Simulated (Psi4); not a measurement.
# AlSnSiH7 (SMILES [SiH3][AlH][SnH3]) at SCAN/def2-TZVP (core potential, ints tolerance 1e-08, sweep point 4), part 2 of 2

Psi4 1.11.

## 3. The doublet cation at the same level

Input file input.dat:

```
memory 1600 mb

molecule {
  1 2
  Si    -1.727600     1.016900    -0.987400
  Al     0.630900     0.366100    -0.771800
  Sn     1.403800    -1.143700     1.279600
  H     -2.584500    -0.202700    -1.056000
  H     -2.025800     1.852500    -2.183800
  H     -2.154500     1.780100     0.221500
  H      1.723200     0.824500    -1.833100
  H      2.608000    -0.374300     2.224600
  H      0.128400    -1.541500     2.349800
  H      2.081400    -2.629000     0.759800
  symmetry c1
}

set globals {
  basis def2-TZVP
  reference uks
  puream true
  scf_type direct
  dft_radial_points 99
  dft_spherical_points 590
  ints_tolerance 1e-08
  maxiter 100
}

energy_value, wavefunction = energy("scan", return_wfn=True)
```

Started as:

```
$ psi4 -i input.dat -o output.dat -n 1
```

output.dat:

```text
Psi4 1.11 release

   => Loading Basis Set <=

    Name: DEF2-TZVP
    Role: ORBITAL
    Keyword: BASIS

    !!!  WARNING: ECP capability is in beta. Please check occupations closely.  !!!

         ---------------------------------------------------------
                                   SCF
                              UKS Reference
                        1 Threads,   1525 MiB Core
         ---------------------------------------------------------

  ==> Geometry <==

    Molecular point group: c1
    Full point group: C1

    Geometry (in Angstrom), charge = 1, multiplicity = 2:

       Center              X                  Y                   Z               Mass
    ------------   -----------------  -----------------  -----------------  -----------------
         SI          -2.479503589599     1.561642884379    -1.567145541776    27.976926534650
         AL          -0.121003589599     0.910842884379    -1.351545541776    26.981538530000
         SN           0.651896410401    -0.598957115621     0.699854458224   119.902201630000
         H           -3.336403589599     0.342042884379    -1.635745541776     1.007825032230
         H           -2.777703589599     2.397242884379    -2.763545541776     1.007825032230
         H           -2.906403589599     2.324842884379    -0.358245541776     1.007825032230
         H            0.971296410401     1.369242884379    -2.412845541776     1.007825032230
         H            1.856096410401     0.170442884379     1.644854458224     1.007825032230
         H           -0.623503589599    -0.996757115621     1.770054458224     1.007825032230
         H            1.329496410401    -2.084257115621     0.180054458224     1.007825032230

  Running in c1 symmetry.

  Rotational constants: A =      0.31170  B =      0.03003  C =      0.02800 [cm^-1]
  Rotational constants: A =   9344.60666  B =    900.26776  C =    839.37601 [MHz]
  Nuclear repulsion =  203.629633121663261

  Charge       = 1
  Multiplicity = 2
  Electrons    = 55
  Nalpha       = 28
  Nbeta        = 27

  ==> Algorithm <==

  SCF Algorithm Type is DIRECT.
  DIIS enabled.
  MOM disabled.
  Fractional occupation disabled.
  Guess Type is SAD.
  Energy threshold   = 1.00e-06
  Density threshold  = 1.00e-06
  Integral threshold = 1.00e-08

  ==> Primary Basis <==

  Basis Set: DEF2-TZVP
    Blend: DEF2-TZVP
    Number of shells: 70
    Number of basis functions: 166
    Number of Cartesian functions: 185
    Spherical Harmonics?: true
    Max angular momentum: 3

  Core potential: DEF2-TZVP
    Number of shells: 4
    Number of ECP primitives: 18
    Number of ECP core electrons: 28
    Max angular momentum: 3

  ==> DFT Potential <==

   => LibXC <=

    Version 7.1.2

   => Composite Functional: SCAN <=

    Deriv               =              1
    GGA                 =           TRUE
    Meta                =           TRUE

    Exchange Hybrid     =          FALSE
    MP2 Hybrid          =          FALSE

   => Exchange Functionals <=

    1.0000   XC_MGGA_X_SCAN

   => Correlation Functionals <=

    1.0000   XC_MGGA_C_SCAN

   => LibXC Density Thresholds  <==

    XC_MGGA_C_SCAN:  1.00E-15
    XC_MGGA_X_SCAN:  1.00E-15

   => Molecular Quadrature <=

    Radial Scheme          =       TREUTLER
    Pruning Scheme         =           NONE
    Nuclear Scheme         =       TREUTLER

    Blocking Scheme        =         OCTREE
    BS radius alpha        =              1
    Pruning alpha          =              1
    Radial Points          =             99
    Spherical Points       =            590
    Total Points           =         555757
    Total Blocks           =           3965
    Max Points             =            256
    Max Functions          =            152
    Weights Tolerance      =       1.00E-15

   => Loading Basis Set <=

    Name: (DEF2-TZVP AUX)
    Role: JKFIT
    Keyword: DF_BASIS_SCF

  Starting with a DF guess...

  ==> Integral Setup <==

  DFHelper Memory: AOs need 0.117 GiB; user supplied 0.117 GiB.
  SCF_SUBTYPE=INCORE selected. In-core MEM_DF algorithm will be used.
  Using in-core AOs.

  ==> MemDFJK: Density-Fitted J/K Matrices <==

    J tasked:                   Yes
    K tasked:                    No
    wK tasked:                   No
    Memory [MiB]:               120
    Algorithm:                 Core
    Schwarz Cutoff:           1E-08
    Mask sparsity (%):      12.5490
    Fitting Condition:        1E-10

   => Auxiliary Basis Set <=

  Basis Set: (DEF2-TZVP AUX)
    Blend: DEF2-UNIVERSAL-JKFIT
    Number of shells: 164
    Number of basis functions: 600
    Number of Cartesian functions: 759
    Spherical Harmonics?: true
    Max angular momentum: 5

  Cached 20.0% of DFT collocation blocks in 0.887 [GiB].

  Minimum eigenvalue in the overlap matrix is 1.9391171836E-03.
  Reciprocal condition number of the overlap matrix is 3.7147800963E-04.
    Using symmetric orthogonalization.

  ==> Pre-Iterations <==

  SCF Guess: Superposition of Atomic Densities via on-the-fly atomic UHF (no occupation information).

 WARNING: Atomic UHF is not converging! Try casting from a smaller basis or call Rob at CCMST.
   -------------------------
    Irrep   Nso     Nmo
   -------------------------
     A        166     166
   -------------------------
    Total     166     166
   -------------------------

  ==> Iterations <==

                           Total Energy        Delta E     RMS |[F,P]|

   @DF-UKS iter SAD:  -749.03623551896192   -7.49036e+02   0.00000e+00
   @DF-UKS iter   1:  -749.84891160466782   -8.12676e-01   4.71538e-03 ADIIS/DIIS
   @DF-UKS iter   2:  -748.24193795711778    1.60697e+00   9.01861e-03 ADIIS/DIIS
   @DF-UKS iter   3:  -750.04374901274446   -1.80181e+00   2.18771e-03 ADIIS/DIIS
   @DF-UKS iter   4:  -750.13599047070920   -9.22415e-02   1.05674e-03 ADIIS/DIIS
   @DF-UKS iter   5:  -750.16321082587297   -2.72204e-02   4.31349e-04 ADIIS/DIIS
   @DF-UKS iter   6:  -750.16649668680407   -3.28586e-03   2.88752e-04 ADIIS/DIIS
   @DF-UKS iter   7:  -750.16864165347772   -2.14497e-03   6.70296e-05 DIIS
   @DF-UKS iter   8:  -750.16875054286470   -1.08889e-04   3.14958e-05 DIIS
   @DF-UKS iter   9:  -750.16877876389117   -2.82210e-05   1.21537e-05 DIIS
   @DF-UKS iter  10:  -750.16878210540938   -3.34152e-06   2.85347e-06 DIIS
   @DF-UKS iter  11:  -750.16878228901714   -1.83608e-07   1.30517e-06 DIIS
   @DF-UKS iter  12:  -750.16878233761508   -4.85979e-08   5.95969e-07 DIIS

  DF guess converged.

  ==> DirectJK: Integral-Direct J/K Matrices <==

    J tasked:                  Yes
    K tasked:                   No
    wK tasked:                  No
    Integrals threads:           1
    Screening Type:           CSAM
    Screening Cutoff:        1E-08
    Incremental Fock:           No

   @UKS iter  13:  -750.16868662438173   -7.50169e+02   2.50854e-06 DIIS
   @UKS iter  14:  -750.16868667630911   -5.19274e-08   3.20433e-07 DIIS
  Energy and wave function converged.

  ==> Post-Iterations <==

   Electrons on quadrature grid:
      Nalpha   =   28.0000003083 ; deviation = 3.083e-07
      Nbeta    =   27.0000003660 ; deviation = 3.660e-07
      Ntotal   =   55.0000006742 ; deviation = 6.742e-07

   @Spin Contamination Metric:   9.582661186E-03
   @S^2 Expected:                7.500000000E-01
   @S^2 Observed:                7.595826612E-01
   @S   Expected:                5.000000000E-01
   @S   Observed:                5.000000000E-01

    Orbital Energies [Eh]
    ---------------------

    Alpha Occupied:

       1A    -66.017838     2A    -55.965068     3A     -5.387242
       4A     -5.240427     5A     -4.303146     6A     -3.732666
       7A     -3.727930     8A     -3.727775     9A     -3.577705
      10A     -3.570437    11A     -3.569976    12A     -2.843074
      13A     -2.839888    14A     -2.831987    15A     -1.156429
      16A     -1.155066    17A     -1.154216    18A     -1.146563
      19A     -1.146396    20A     -0.696903    21A     -0.679909
      22A     -0.561913    23A     -0.501544    24A     -0.497224
      25A     -0.482216    26A     -0.478484    27A     -0.453150
      28A     -0.451978

    Alpha Virtual:

      29A     -0.298167    30A     -0.223283    31A     -0.200522
      32A     -0.186332    33A     -0.179178    34A     -0.143139
      35A     -0.125306    36A     -0.116572    37A     -0.109281
      38A     -0.068546    39A     -0.067643    40A     -0.066224
      41A     -0.040504    42A     -0.029082    43A     -0.016650
      44A     -0.014329    45A     -0.012531    46A     -0.000652
      47A      0.020565    48A      0.032494    49A      0.042681
      50A      0.057528    51A      0.085866    52A      0.108328
      53A      0.115905    54A      0.117156    55A      0.151996
      56A      0.158410    57A      0.163022    58A      0.185921
      59A      0.206107    60A      0.207577    61A      0.208796
      62A      0.216260    63A      0.227602    64A      0.263138
      65A      0.278968    66A      0.290530    67A      0.317779
      68A      0.326137    69A      0.360335    70A      0.382013
      71A      0.395226    72A      0.444613    73A      0.452580
      74A      0.472942    75A      0.475708    76A      0.483125
      77A      0.518269    78A      0.542161    79A      0.572158
      80A      0.581866    81A      0.584166    82A      0.598272
      83A      0.620504    84A      0.632225    85A      0.673773
      86A      0.675726    87A      0.688223    88A      0.706854
      89A      0.730486    90A      0.747484    91A      0.754665
      92A      0.797396    93A      0.799587    94A      0.852804
      95A      0.870871    96A      0.891927    97A      0.904739
      98A      0.908746    99A      0.914023   100A      0.921306
     101A      0.946794   102A      0.957547   103A      0.974291
     104A      0.999700   105A      1.009321   106A      1.013287
     107A      1.052206   108A      1.141869   109A      1.169024
     110A      1.200854   111A      1.216693   112A      1.228650
     113A      1.298778   114A      1.429209   115A      1.500773
     116A      1.503097   117A      1.507213   118A      1.548228
     119A      1.570360   120A      1.598790   121A      1.630775
     122A      1.729094   123A      1.739285   124A      1.758590
     125A      1.767172   126A      1.785893   127A      1.832208
     128A      1.861655   129A      1.867996   130A      1.923294
     131A      1.953698   132A      2.064877   133A      2.072845
     134A      2.091366   135A      2.107267   136A      2.124052
     137A      2.193013   138A      2.209831   139A      2.213612
     140A      2.227542   141A      2.280556   142A      2.298364
     143A      2.299961   144A      2.328413   145A      2.357991
     146A      2.523695   147A      2.560683   148A      2.635816
     149A      2.657729   150A      2.698686   151A      2.724284
     152A      2.729865   153A      3.387033   154A      5.999394
     155A      6.029991   156A      6.055705   157A      7.024902
     158A      8.991910   159A      9.186949   160A      9.323614
     161A     10.335230   162A     36.276020   163A     36.739817
     164A     36.750068   165A     36.774031   166A    113.443256

    Beta Occupied:

       1A    -66.017050     2A    -55.963488     3A     -5.385994
       4A     -5.239623     5A     -4.302085     6A     -3.728953
       7A     -3.726978     8A     -3.726941     9A     -3.575899
      10A     -3.570428    11A     -3.569908    12A     -2.842519
      13A     -2.835957    14A     -2.831483    15A     -1.152849
      16A     -1.152553    17A     -1.152206    18A     -1.145855
      19A     -1.145819    20A     -0.682651    21A     -0.665479
      22A     -0.548836    23A     -0.496533    24A     -0.494878
      25A     -0.474009    26A     -0.473054    27A     -0.444022

    Beta Virtual:

      28A     -0.410286    29A     -0.291507    30A     -0.214724
      31A     -0.189248    32A     -0.171499    33A     -0.163933
      34A     -0.132479    35A     -0.120746    36A     -0.106192
      37A     -0.100821    38A     -0.064796    39A     -0.062708
      40A     -0.051298    41A     -0.032082    42A     -0.021279
      43A     -0.009744    44A     -0.006674    45A     -0.003615
      46A      0.006255    47A      0.026228    48A      0.037244
      49A      0.049077    50A      0.061974    51A      0.093651
      52A      0.114807    53A      0.125303    54A      0.126701
      55A      0.162083    56A      0.168639    57A      0.172671
      58A      0.192164    59A      0.211470    60A      0.213905
      61A      0.217166    62A      0.222264    63A      0.236764
      64A      0.271739    65A      0.287913    66A      0.298748
      67A      0.323844    68A      0.334458    69A      0.370544
      70A      0.392563    71A      0.406364    72A      0.457828
      73A      0.460994    74A      0.479098    75A      0.486041
      76A      0.493898    77A      0.527092    78A      0.551392
      79A      0.585050    80A      0.591864    81A      0.597333
      82A      0.610569    83A      0.631880    84A      0.642957
      85A      0.681885    86A      0.684299    87A      0.698325
      88A      0.708230    89A      0.738293    90A      0.755386
      91A      0.765308    92A      0.808372    93A      0.813698
      94A      0.864157    95A      0.879383    96A      0.899155
      97A      0.913230    98A      0.914895    99A      0.921425
     100A      0.928066   101A      0.955850   102A      0.970405
     103A      0.980535   104A      1.010483   105A      1.015231
     106A      1.023377   107A      1.063565   108A      1.151110
     109A      1.181970   110A      1.213713   111A      1.224002
     112A      1.240638   113A      1.305290   114A      1.439903
     115A      1.511351   116A      1.512376   117A      1.515950
     118A      1.555733   119A      1.580453   120A      1.605115
     121A      1.630991   122A      1.734626   123A      1.741727
     124A      1.759302   125A      1.772615   126A      1.786554
     127A      1.833356   128A      1.865216   129A      1.868625
     130A      1.930810   131A      1.958626   132A      2.078220
     133A      2.078341   134A      2.093857   135A      2.108387
     136A      2.129032   137A      2.198048   138A      2.213223
     139A      2.220607   140A      2.229660   141A      2.282155
     142A      2.298669   143A      2.302134   144A      2.330465
     145A      2.358131   146A      2.529528   147A      2.568524
     148A      2.635127   149A      2.673185   150A      2.704489
     151A      2.727467   152A      2.738213   153A      3.390198
     154A      5.998866   155A      6.030493   156A      6.062318
     157A      7.027005   158A      8.996102   159A      9.192591
     160A      9.325889   161A     10.337041   162A     36.274926
     163A     36.739867   164A     36.749787   165A     36.771929
     166A    113.443284

    Final Occupation by Irrep:
              A
    DOCC [    27 ]
    SOCC [     1 ]
    NA   [    28 ]
    NB   [    27 ]

  @UKS Final Energy:  -750.16868667630911

   => Energetics <=

    Nuclear Repulsion Energy =            203.6296331216632609
    One-Electron Energy =               -1514.3526341070530634
    Two-Electron Energy =                 620.5591181900874744
    DFT Exchange-Correlation Energy =     -60.0048038810068789
    Empirical Dispersion Energy =           0.0000000000000000
    VV10 Nonlocal Energy =                  0.0000000000000000
    Total Energy =                       -750.1686866763091075

  UHF NO Occupations:
  HONO-2 :   26  A 1.9995970
  HONO-1 :   27  A 1.9964088
  HONO-0 :   28  A 1.0000000
  LUNO+0 :   29  A 0.0035912
  LUNO+1 :   30  A 0.0004030
  LUNO+2 :   31  A 0.0002450
  LUNO+3 :   32  A 0.0001606

Computation Completed

Properties will be evaluated at   0.000000,   0.000000,   0.000000 [a0]

Properties computed using the SCF density matrix

 Multipole Moments:

 ------------------------------------------------------------------------------------
     Multipole            Electronic (a.u.)      Nuclear  (a.u.)        Total (a.u.)
 ------------------------------------------------------------------------------------

 L = 1.  Multiply by 2.5417464519 to convert [e a0] to [Debye]
 Dipole X            :         50.9341396          -51.8380241           -0.9038845
 Dipole Y            :        -44.4756615           45.4473493            0.9716878
 Dipole Z            :         51.1388331          -52.3241549           -1.1853218
 Magnitude           :                                                    1.7793741

 ------------------------------------------------------------------------------------

	total time  =        112 seconds =       1.87 minutes

    Psi4 run time: 0:01:52.09
```

It took 1.9 min on 1 thread of AMD EPYC 9B45 (Zen 5), shared host; peak memory 1.3 GiB.

## 4. Outcome

This closing draws on all 2 parts.

At SCAN/def2-TZVP (core potential, ints tolerance 1e-08, sweep point 4):

```
                                          quantity          value
                    singlet AlSnSiH7: total energy  -750.49303 Eh
                   singlet AlSnSiH7: dipole moment         0.74 D
                     singlet AlSnSiH7: HOMO energy       -6.45 eV
                     singlet AlSnSiH7: LUMO energy       -3.07 eV
                   singlet AlSnSiH7: HOMO–LUMO gap        3.38 eV
                      doublet cation: total energy  -750.16869 Eh
doublet cation: HOMO energy (highest over α and β)      -12.08 eV
 doublet cation: LUMO energy (lowest over α and β)      -11.16 eV
                              doublet cation: ⟨S²⟩          0.760
vertical ionisation energy (to the doublet cation)       8.826 eV
```

In words: The vertical ionisation energy comes to 8.83 eV (852 kJ/mol). The negative HOMO energy of the first species, 6.45 eV, lies 2.38 eV below that difference.
